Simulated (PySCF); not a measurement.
# CrH4⁻ (quartet) at other levels of theory

Starting from one script, swap the method and compare what comes out for CrH4⁻ (quartet).

Program: PySCF 2.14.0. Level of theory: method and basis as typed in the scripts. These are calculated values, not measurements.

3 further runs of the same task are left out: 3 that didn't finish. Runs told in other sessions of the task aren't counted.

**1. The starting structure**

CrH4⁻ (quartet): 5 atoms, charge -1, spin multiplicity 4.

Bond lengths: Cr1–H2 1.714 Å, Cr1–H3 1.714 Å, Cr1–H4 1.714 Å, Cr1–H5 1.714 Å. Angles: H2–Cr1–H3 90.0°, H2–Cr1–H4 180.0°, H2–Cr1–H5 90.0°, H3–Cr1–H4 90.0°, H3–Cr1–H5 180.0°, H4–Cr1–H5 90.0°.

**2. The run that the others are compared with**

Input file input.py:

```python
from pyscf import gto, scf
from scipy.optimize import minimize

mol = gto.M(
    atom='Cr 0 0 0; H 1.7135 0 0; H 0 1.7135 0; H -1.7135 0 0; H 0 -1.7135 0',
    basis='lanl2dz',
    ecp={'Cr': 'lanl2dz'},
    charge=-1,
    spin=3,
    verbose=4,
)
mf = scf.UHF(mol)
mf.level_shift = 0.3
mf = mf.newton()
mf.kernel()
g = mf.nuc_grad_method()
scan = g.as_scanner()
def energy_and_gradient(x):
    e, de = scan(mol.set_geom_(x.reshape(-1, 3), unit='bohr', inplace=False))
    print('step: E =', e, ' geometry (angstrom) =', (x*0.529177210903).round(5).tolist())
    return e, de.ravel()
res = minimize(energy_and_gradient, mol.atom_coords().ravel(), jac=True, method='BFGS', options={'gtol': 3e-4, 'maxiter': 30})
print(res.message)
mol_eq = mol.set_geom_(res.x.reshape(-1, 3), unit='bohr', inplace=False)
print('optimised geometry (angstrom)')
print(mol_eq.tostring('raw'))
print('orbital energies (hartree):', [e[max(0, n-3):n+3].round(4) for e, n in zip(mf.mo_energy, mol.nelec)])
```

Run with:

```bash
$ OMP_NUM_THREADS=1 python input.py
```

What it wrote:

```text
PySCF version 2.14.0

[INPUT] verbose = 4
[INPUT] num. atoms = 5
[INPUT] num. electrons = 19
[INPUT] charge = -1
[INPUT] spin (= nelec alpha-beta = 2S) = 3
[INPUT] symmetry False subgroup None
[INPUT] Mole.unit = angstrom
[INPUT] Symbol           X                Y                Z      unit          X                Y                Z       unit  Magmom
[INPUT]  1 Cr     0.000000000000   0.000000000000   0.000000000000 AA    0.000000000000   0.000000000000   0.000000000000 Bohr   0.0
[INPUT]  2 H      1.713500000000   0.000000000000   0.000000000000 AA    3.238045714442   0.000000000000   0.000000000000 Bohr   0.0
[INPUT]  3 H      0.000000000000   1.713500000000   0.000000000000 AA    0.000000000000   3.238045714442   0.000000000000 Bohr   0.0
[INPUT]  4 H     -1.713500000000   0.000000000000   0.000000000000 AA   -3.238045714442   0.000000000000   0.000000000000 Bohr   0.0
[INPUT]  5 H      0.000000000000  -1.713500000000   0.000000000000 AA    0.000000000000  -3.238045714442   0.000000000000 Bohr   0.0

nuclear repulsion = 18.4767086078808
number of shells = 15
number of NR pGTOs = 61
number of NR cGTOs = 30
basis = lanl2dz
ecp = {'Cr': 'lanl2dz'}

******** <class 'pyscf.soscf.newton_ah.SecondOrderUHF'> ********
method = SecondOrderUHF
initial guess = minao
damping factor = 0
level_shift factor = 0.3
DIIS = <class 'pyscf.scf.diis.CDIIS'>
diis_start_cycle = 1
diis_space = 8
diis_damp = 0
SCF conv_tol = 1e-09
SCF conv_tol_grad = None
SCF max_cycles = 50
direct_scf = True
direct_scf_tol = 1e-13
number electrons alpha = 11  beta = 8
******** <class 'pyscf.scf.uhf.UHF'> Newton solver flags ********
SCF tol = 1e-09
conv_tol_grad = None
max. SCF cycles = 50
direct_scf = True
direct_scf_tol = 1e-13
max_cycle_inner = 12
max_stepsize = 0.05
ah_start_tol = 1e+09
ah_level_shift = 0
ah_conv_tol = 1e-12
ah_lindep = 1e-14
ah_start_cycle = 1
ah_max_cycle = 40
ah_grad_trust_region = 2.5
kf_interval = 4
kf_trust_region = 5
canonicalization = True
Set conv_tol_grad to 3.16228e-05
[... the frontier-level lines of each cycle are left out ...]

Initial guess E= -83.6261819126875  |g|= 1.03701
macro= 0  E= -85.6756077143728  delta_E= -2.04943  |g|= 0.903797  3 KF 15 JK
macro= 1  E= -86.4803107902722  delta_E= -0.804703  |g|= 0.36474  3 KF 17 JK
macro= 2  E= -86.607669472736  delta_E= -0.127359  |g|= 0.105137  3 KF 19 JK
macro= 3  E= -86.6246753475052  delta_E= -0.0170059  |g|= 0.0268499  4 KF 26 JK
macro= 4  E= -86.8048183443109  delta_E= -0.180143  |g|= 0.144181  3 KF 18 JK
macro= 5  E= -87.222446762569  delta_E= -0.417628  |g|= 0.16547  3 KF 18 JK
macro= 6  E= -87.3671449589495  delta_E= -0.144698  |g|= 0.116044  3 KF 19 JK
macro= 7  E= -87.5079876500636  delta_E= -0.140843  |g|= 0.0938028  4 KF 20 JK
macro= 8  E= -87.6185257076382  delta_E= -0.110538  |g|= 0.0823867  3 KF 19 JK
macro= 9  E= -87.7492751337489  delta_E= -0.130749  |g|= 0.115994  4 KF 20 JK
macro= 10  E= -87.782692089454  delta_E= -0.033417  |g|= 0.0400032  3 KF 12 JK
macro= 11  E= -87.7863163754595  delta_E= -0.00362429  |g|= 0.00744316  4 KF 19 JK
macro= 12  E= -87.7892691701396  delta_E= -0.00295279  |g|= 0.0314968  4 KF 21 JK
macro= 13  E= -87.789929129737  delta_E= -0.00065996  |g|= 0.00298895  5 KF 23 JK
macro= 14  E= -87.7899449879009  delta_E= -1.58582e-05  |g|= 5.81302e-05  4 KF 32 JK
macro= 15  E= -87.7899449879024  delta_E= -1.54898e-12  |g|= 1.11529e-05  1 KF 2 JK
Canonicalize SCF orbitals
macro X = 16  E=-87.7899449879024  |g|= 1.11529e-05  total 55 KF 317 JK
converged SCF energy = -87.7899449879024  <S^2> = 4.0410032  2S+1 = 4.1429473
Create scanner for <class 'pyscf.grad.uhf.Gradients'>
Create scanner for <class 'pyscf.soscf.newton_ah.SecondOrderUHF'>

WARN: Mole.unit (angstrom) is changed to bohr

New geometry
   1 Cr     0.000000000000   0.000000000000   0.000000000000 AA    0.000000000000   0.000000000000   0.000000000000 Bohr
   2 H      1.713500000000   0.000000000000   0.000000000000 AA    3.238045714442   0.000000000000   0.000000000000 Bohr
   3 H      0.000000000000   1.713500000000   0.000000000000 AA    0.000000000000   3.238045714442   0.000000000000 Bohr
   4 H     -1.713500000000   0.000000000000   0.000000000000 AA   -3.238045714442   0.000000000000   0.000000000000 Bohr
   5 H      0.000000000000  -1.713500000000   0.000000000000 AA    0.000000000000  -3.238045714442   0.000000000000 Bohr

******** <class 'pyscf.scf.hf.SecondOrderUHF_Scanner'> ********
method = SecondOrderUHF_Scanner
initial guess = minao
damping factor = 0
level_shift factor = 0.3
DIIS = <class 'pyscf.scf.diis.CDIIS'>
diis_start_cycle = 1
diis_space = 8
diis_damp = 0
SCF conv_tol = 1e-09
SCF conv_tol_grad = None
SCF max_cycles = 50
direct_scf = True
direct_scf_tol = 1e-13
number electrons alpha = 11  beta = 8
******** <class 'pyscf.scf.uhf.UHF'> Newton solver flags ********
SCF tol = 1e-09
conv_tol_grad = None
max. SCF cycles = 50
direct_scf = True
direct_scf_tol = 1e-13
max_cycle_inner = 12
max_stepsize = 0.05
ah_start_tol = 1e+09
ah_level_shift = 0
ah_conv_tol = 1e-12
ah_lindep = 1e-14
ah_start_cycle = 1
ah_max_cycle = 40
ah_grad_trust_region = 2.5
kf_interval = 4
kf_trust_region = 5
canonicalization = True
Set conv_tol_grad to 3.16228e-05
Initial guess E= -87.7899449880603  |g|= 4.01584e-06
macro= 0  E= -87.7899449880855  delta_E= -2.51248e-11  |g|= 4.01584e-06  1 KF 2 JK
Canonicalize SCF orbitals
macro X = 1  E=-87.7899449880855  |g|= 4.01584e-06  total 2 KF 4 JK
converged SCF energy = -87.7899449880855  <S^2> = 4.0410049  2S+1 = 4.1429482

******** <class 'pyscf.grad.rhf.Gradients_Scanner'> for <class 'pyscf.scf.hf.SecondOrderUHF_Scanner'> ********
unit = Eh/Bohr
--------------- SecondOrderUHF_Scanner gradients ---------------
         x                y                z
0 Cr    -0.0000006485    -0.0000004624     0.0000000676
1 H    -0.0120404127     0.0000000816    -0.0000001670
2 H    -0.0000000668    -0.0120405802    -0.0000004333
3 H     0.0120410435     0.0000002210     0.0000001099
4 H     0.0000000845     0.0120407399     0.0000004227
----------------------------------------------
step: E = -87.78994498808547  geometry (angstrom) = [0.0, 0.0, 0.0, 1.7135, 0.0, 0.0, 0.0, 1.7135, 0.0, -1.7135, 0.0, 0.0, 0.0, -1.7135, 0.0]

WARN: Mole.unit (angstrom) is changed to bohr

New geometry
   1 Cr     0.000000343153   0.000000244678  -0.000000035780 AA    0.000000648465   0.000000462375  -0.000000067614 Bohr
   2 H      1.719871511985  -0.000000043193   0.000000088386 AA    3.250086127093  -0.000000081623   0.000000167025 Bohr
   3 H      0.000000035372   1.719871600635   0.000000229268 AA    0.000000066843   3.250086294618   0.000000433253 Bohr
   4 H     -1.719871845806  -0.000000116954  -0.000000058169 AA   -3.250086757923  -0.000000221011  -0.000000109924 Bohr
   5 H     -0.000000044704  -1.719871685167  -0.000000223705 AA   -0.000000084478  -3.250086454360  -0.000000422741 Bohr

******** <class 'pyscf.scf.hf.SecondOrderUHF_Scanner'> ********
method = SecondOrderUHF_Scanner
initial guess = minao
damping factor = 0
level_shift factor = 0.3
DIIS = <class 'pyscf.scf.diis.CDIIS'>
diis_start_cycle = 1
diis_space = 8
diis_damp = 0
SCF conv_tol = 1e-09
SCF conv_tol_grad = None
SCF max_cycles = 50
direct_scf = True
direct_scf_tol = 1e-13
number electrons alpha = 11  beta = 8
******** <class 'pyscf.scf.uhf.UHF'> Newton solver flags ********
SCF tol = 1e-09
conv_tol_grad = None
max. SCF cycles = 50
direct_scf = True
direct_scf_tol = 1e-13
max_cycle_inner = 12
max_stepsize = 0.05
ah_start_tol = 1e+09
ah_level_shift = 0
ah_conv_tol = 1e-12
ah_lindep = 1e-14
ah_start_cycle = 1
ah_max_cycle = 40
ah_grad_trust_region = 2.5
kf_interval = 4
kf_trust_region = 5
canonicalization = True
Set conv_tol_grad to 3.16228e-05
Initial guess E= -87.7904957534051  |g|= 0.00103726
macro= 0  E= -87.790500601899  delta_E= -4.84849e-06  |g|= 8.31774e-05  2 KF 8 JK
macro= 1  E= -87.7905006018991  delta_E= -9.9476e-14  |g|= 5.5736e-06  1 KF 2 JK
Canonicalize SCF orbitals
macro X = 2  E=-87.7905006018991  |g|= 5.5736e-06  total 4 KF 13 JK
converged SCF energy = -87.7905006018991  <S^2> = 4.0515612  2S+1 = 4.1480411

******** <class 'pyscf.grad.rhf.Gradients_Scanner'> for <class 'pyscf.scf.hf.SecondOrderUHF_Scanner'> ********
unit = Eh/Bohr
--------------- SecondOrderUHF_Scanner gradients ---------------
         x                y                z
0 Cr     0.0000002093     0.0000001252    -0.0000000038
1 H    -0.0110368630    -0.0000000673    -0.0000001096
2 H    -0.0000000667    -0.0110368068    -0.0000002122
3 H     0.0110366768     0.0000000438     0.0000001116
4 H     0.0000000436     0.0110367051     0.0000002139
----------------------------------------------
step: E = -87.79050060189907  geometry (angstrom) = [0.0, 0.0, -0.0, 1.71987, -0.0, 0.0, 0.0, 1.71987, 0.0, -1.71987, -0.0, -0.0, -0.0, -1.71987, -0.0]

WARN: Mole.unit (angstrom) is changed to bohr

New geometry
   1 Cr     0.000001715765   0.000001223392  -0.000000178898 AA    0.000003242326   0.000002311876  -0.000000338068 Bohr
   2 H      1.745357559924  -0.000000215964   0.000000441930 AA    3.298247777696  -0.000000408113   0.000000835127 Bohr
   3 H      0.000000176859   1.745358003176   0.000001146339 AA    0.000000334214   3.298248615321   0.000002166266 Bohr
   4 H     -1.745359229028  -0.000000584770  -0.000000290846 AA   -3.298250931845  -0.000001105055  -0.000000549619 Bohr
   5 H     -0.000000223519  -1.745358425834  -0.000001118525 AA   -0.000000422391  -3.298249414029  -0.000002113706 Bohr

******** <class 'pyscf.scf.hf.SecondOrderUHF_Scanner'> ********
method = SecondOrderUHF_Scanner
initial guess = minao
damping factor = 0
level_shift factor = 0.3
DIIS = <class 'pyscf.scf.diis.CDIIS'>
diis_start_cycle = 1
diis_space = 8
diis_damp = 0
SCF conv_tol = 1e-09
SCF conv_tol_grad = None
SCF max_cycles = 50
direct_scf = True
direct_scf_tol = 1e-13
number electrons alpha = 11  beta = 8
******** <class 'pyscf.scf.uhf.UHF'> Newton solver flags ********
SCF tol = 1e-09
conv_tol_grad = None
max. SCF cycles = 50
direct_scf = True
direct_scf_tol = 1e-13
max_cycle_inner = 12
max_stepsize = 0.05
ah_start_tol = 1e+09
ah_level_shift = 0
ah_conv_tol = 1e-12
ah_lindep = 1e-14
ah_start_cycle = 1
ah_max_cycle = 40
ah_grad_trust_region = 2.5
kf_interval = 4
kf_trust_region = 5
canonicalization = True
Set conv_tol_grad to 3.16228e-05
Initial guess E= -87.7921834621266  |g|= 0.0040643
macro= 0  E= -87.7922617795679  delta_E= -7.83174e-05  |g|= 0.000390963  2 KF 9 JK
macro= 1  E= -87.7922617803073  delta_E= -7.39419e-10  |g|= 1.4316e-05  1 KF 3 JK
Canonicalize SCF orbitals
macro X = 2  E=-87.7922617803073  |g|= 1.4316e-05  total 4 KF 15 JK
converged SCF energy = -87.7922617803073  <S^2> = 4.0952986  2S+1 = 4.1690759

******** <class 'pyscf.grad.rhf.Gradients_Scanner'> for <class 'pyscf.scf.hf.SecondOrderUHF_Scanner'> ********
unit = Eh/Bohr
--------------- SecondOrderUHF_Scanner gradients ---------------
         x                y                z
0 Cr     0.0000008893     0.0000005327    -0.0000000196
1 H    -0.0073239755    -0.0000000798    -0.0000000862
2 H    -0.0000000930    -0.0073238345    -0.0000001712
3 H     0.0073231899     0.0000000022     0.0000000964
4 H    -0.0000000107     0.0073233794     0.0000001806
----------------------------------------------
step: E = -87.79226178030731  geometry (angstrom) = [0.0, 0.0, -0.0, 1.74536, -0.0, 0.0, 0.0, 1.74536, 0.0, -1.74536, -0.0, -0.0, -0.0, -1.74536, -0.0]

WARN: Mole.unit (angstrom) is changed to bohr

New geometry
   1 Cr     0.000002645640   0.000002023378  -0.000000374594 AA    0.000004999536   0.000003823630  -0.000000707881 Bohr
   2 H      1.794819181671  -0.000000376360   0.000001107315 AA    3.391716696474  -0.000000711217   0.000002092522 Bohr
   3 H      0.000000522092   1.794819985030   0.000002801358 AA    0.000000986611   3.391718214603   0.000005293799 Bohr
   4 H     -1.794821862775  -0.000001314113  -0.000000782362 AA   -3.391721763026  -0.000002483314  -0.000001478451 Bohr
   5 H     -0.000000486629  -1.794820317935  -0.000002751716 AA   -0.000000919595  -3.391718843702  -0.000005199990 Bohr

******** <class 'pyscf.scf.hf.SecondOrderUHF_Scanner'> ********
method = SecondOrderUHF_Scanner
initial guess = minao
damping factor = 0
level_shift factor = 0.3
DIIS = <class 'pyscf.scf.diis.CDIIS'>
diis_start_cycle = 1
diis_space = 8
diis_damp = 0
SCF conv_tol = 1e-09
SCF conv_tol_grad = None
SCF max_cycles = 50
direct_scf = True
direct_scf_tol = 1e-13
number electrons alpha = 11  beta = 8
******** <class 'pyscf.scf.uhf.UHF'> Newton solver flags ********
SCF tol = 1e-09
conv_tol_grad = None
max. SCF cycles = 50
direct_scf = True
direct_scf_tol = 1e-13
max_cycle_inner = 12
max_stepsize = 0.05
ah_start_tol = 1e+09
ah_level_shift = 0
ah_conv_tol = 1e-12
ah_lindep = 1e-14
ah_start_cycle = 1
ah_max_cycle = 40
ah_grad_trust_region = 2.5
kf_interval = 4
kf_trust_region = 5
canonicalization = True
Set conv_tol_grad to 3.16228e-05
Initial guess E= -87.793539749459  |g|= 0.00757911
macro= 0  E= -87.793832025704  delta_E= -0.000292276  |g|= 0.000976064  3 KF 10 JK
macro= 1  E= -87.7938320905683  delta_E= -6.48643e-08  |g|= 0.000149614  1 KF 5 JK
macro= 2  E= -87.7938320905683  delta_E= 1.42109e-14  |g|= 1.22584e-05  1 KF 2 JK
Canonicalize SCF orbitals
macro X = 3  E=-87.7938320905683  |g|= 1.22584e-05  total 6 KF 21 JK
converged SCF energy = -87.7938320905683  <S^2> = 4.1849261  2S+1 = 4.2118529

******** <class 'pyscf.grad.rhf.Gradients_Scanner'> for <class 'pyscf.scf.hf.SecondOrderUHF_Scanner'> ********
unit = Eh/Bohr
--------------- SecondOrderUHF_Scanner gradients ---------------
         x                y                z
0 Cr     0.0000011522     0.0000006880    -0.0000000420
1 H    -0.0013130564    -0.0000000736    -0.0000000529
2 H    -0.0000000829    -0.0013128812    -0.0000001119
3 H     0.0013120242    -0.0000000277     0.0000000750
4 H    -0.0000000370     0.0013122945     0.0000001318
----------------------------------------------
step: E = -87.79383209056832  geometry (angstrom) = [0.0, 0.0, -0.0, 1.79482, -0.0, 0.0, 0.0, 1.79482, 0.0, -1.79482, -0.0, -0.0, -0.0, -1.79482, -0.0]

WARN: Mole.unit (angstrom) is changed to bohr

New geometry
   1 Cr     0.000002208617   0.000001816066  -0.000000392535 AA    0.000004173681   0.000003431867  -0.000000741784 Bohr
   2 H      1.805619857155  -0.000000373167   0.000001276775 AA    3.412127015099  -0.000000705184   0.000002412755 Bohr
   3 H      0.000000640214   1.805620642489   0.000003215122 AA    0.000001209830   3.412128499165   0.000006075699 Bohr
   4 H     -1.805622184505  -0.000001455274  -0.000000926904 AA   -3.412131413153  -0.000002750069  -0.000001751594 Bohr
   5 H     -0.000000521481  -1.805620630113  -0.000003172458 AA   -0.000000985456  -3.412128475778  -0.000005995076 Bohr

******** <class 'pyscf.scf.hf.SecondOrderUHF_Scanner'> ********
method = SecondOrderUHF_Scanner
initial guess = minao
damping factor = 0
level_shift factor = 0.3
DIIS = <class 'pyscf.scf.diis.CDIIS'>
diis_start_cycle = 1
diis_space = 8
diis_damp = 0
SCF conv_tol = 1e-09
SCF conv_tol_grad = None
SCF max_cycles = 50
direct_scf = True
direct_scf_tol = 1e-13
number electrons alpha = 11  beta = 8
******** <class 'pyscf.scf.uhf.UHF'> Newton solver flags ********
SCF tol = 1e-09
conv_tol_grad = None
max. SCF cycles = 50
direct_scf = True
direct_scf_tol = 1e-13
max_cycle_inner = 12
max_stepsize = 0.05
ah_start_tol = 1e+09
ah_level_shift = 0
ah_conv_tol = 1e-12
ah_lindep = 1e-14
ah_start_cycle = 1
ah_max_cycle = 40
ah_grad_trust_region = 2.5
kf_interval = 4
kf_trust_region = 5
canonicalization = True
Set conv_tol_grad to 3.16228e-05
Initial guess E= -87.7938793289528  |g|= 0.00161693
macro= 0  E= -87.793892479477  delta_E= -1.31505e-05  |g|= 0.000119642  2 KF 8 JK
macro= 1  E= -87.7938924794771  delta_E= -1.56319e-13  |g|= 7.85968e-06  1 KF 2 JK
Canonicalize SCF orbitals
macro X = 2  E=-87.7938924794771  |g|= 7.85968e-06  total 4 KF 13 JK
converged SCF energy = -87.7938924794771  <S^2> = 4.2048584  2S+1 = 4.2213071

******** <class 'pyscf.grad.rhf.Gradients_Scanner'> for <class 'pyscf.scf.hf.SecondOrderUHF_Scanner'> ********
unit = Eh/Bohr
--------------- SecondOrderUHF_Scanner gradients ---------------
         x                y                z
0 Cr     0.0000009317     0.0000005566    -0.0000000440
1 H    -0.0001763309    -0.0000000615    -0.0000000448
2 H    -0.0000000642    -0.0001761936    -0.0000000964
3 H     0.0001754911    -0.0000000251     0.0000000681
4 H    -0.0000000277     0.0001757236     0.0000001172
----------------------------------------------
step: E = -87.79389247947711  geometry (angstrom) = [0.0, 0.0, -0.0, 1.80562, -0.0, 0.0, 0.0, 1.80562, 0.0, -1.80562, -0.0, -0.0, -0.0, -1.80562, -0.0]
Optimization terminated successfully.

WARN: Mole.unit (angstrom) is changed to bohr

New geometry
   1 Cr     0.000002208617   0.000001816066  -0.000000392535 AA    0.000004173681   0.000003431867  -0.000000741784 Bohr
   2 H      1.805619857155  -0.000000373167   0.000001276775 AA    3.412127015099  -0.000000705184   0.000002412755 Bohr
   3 H      0.000000640214   1.805620642489   0.000003215122 AA    0.000001209830   3.412128499165   0.000006075699 Bohr
   4 H     -1.805622184505  -0.000001455274  -0.000000926904 AA   -3.412131413153  -0.000002750069  -0.000001751594 Bohr
   5 H     -0.000000521481  -1.805620630113  -0.000003172458 AA   -0.000000985456  -3.412128475778  -0.000005995076 Bohr
optimised geometry (angstrom)
Cr          0.00000221        0.00000182       -0.00000039
H           1.80561986       -0.00000037        0.00000128
H           0.00000064        1.80562064        0.00000322
H          -1.80562218       -0.00000146       -0.00000093
H          -0.00000052       -1.80562063       -0.00000317
orbital energies (hartree): [array([-0.2733, -0.1262, -0.1262,  0.1526,  0.1803,  0.1803]), array([-0.2036, -0.1923, -0.1923,  0.1544,  0.1795,  0.1795])]
```

Run time: 4.7 s. Hardware: 1 thread of Arm Neoverse N1, shared host; peak memory 0.14 GiB.

It gives: at the starting geometry E(SCF) = -87.789945 Eh, ⟨S²⟩ = 4.041; the optimisation lowers the energy by 0.107 eV.

No search for the lowest state was made; open d or f shells can end in a higher solution. The quartet is typed in the script; nothing here shows that it is the ground state.

The steps of the relaxation:

```
step  energy from step 1 (hartree)
   1                      0.000000
   2                     -0.000556
   3                     -0.002317
   4                     -0.003887
   5                     -0.003947
```

Distances of close pairs at the start and the end, largest changes first:

```
  bond  before (Å)  after (Å)  change (Å)
Cr1–H4       1.714      1.806      +0.092
Cr1–H5       1.714      1.806      +0.092
Cr1–H3       1.714      1.806      +0.092
Cr1–H2       1.714      1.806      +0.092
```

(Continued in part 2 of 2.)
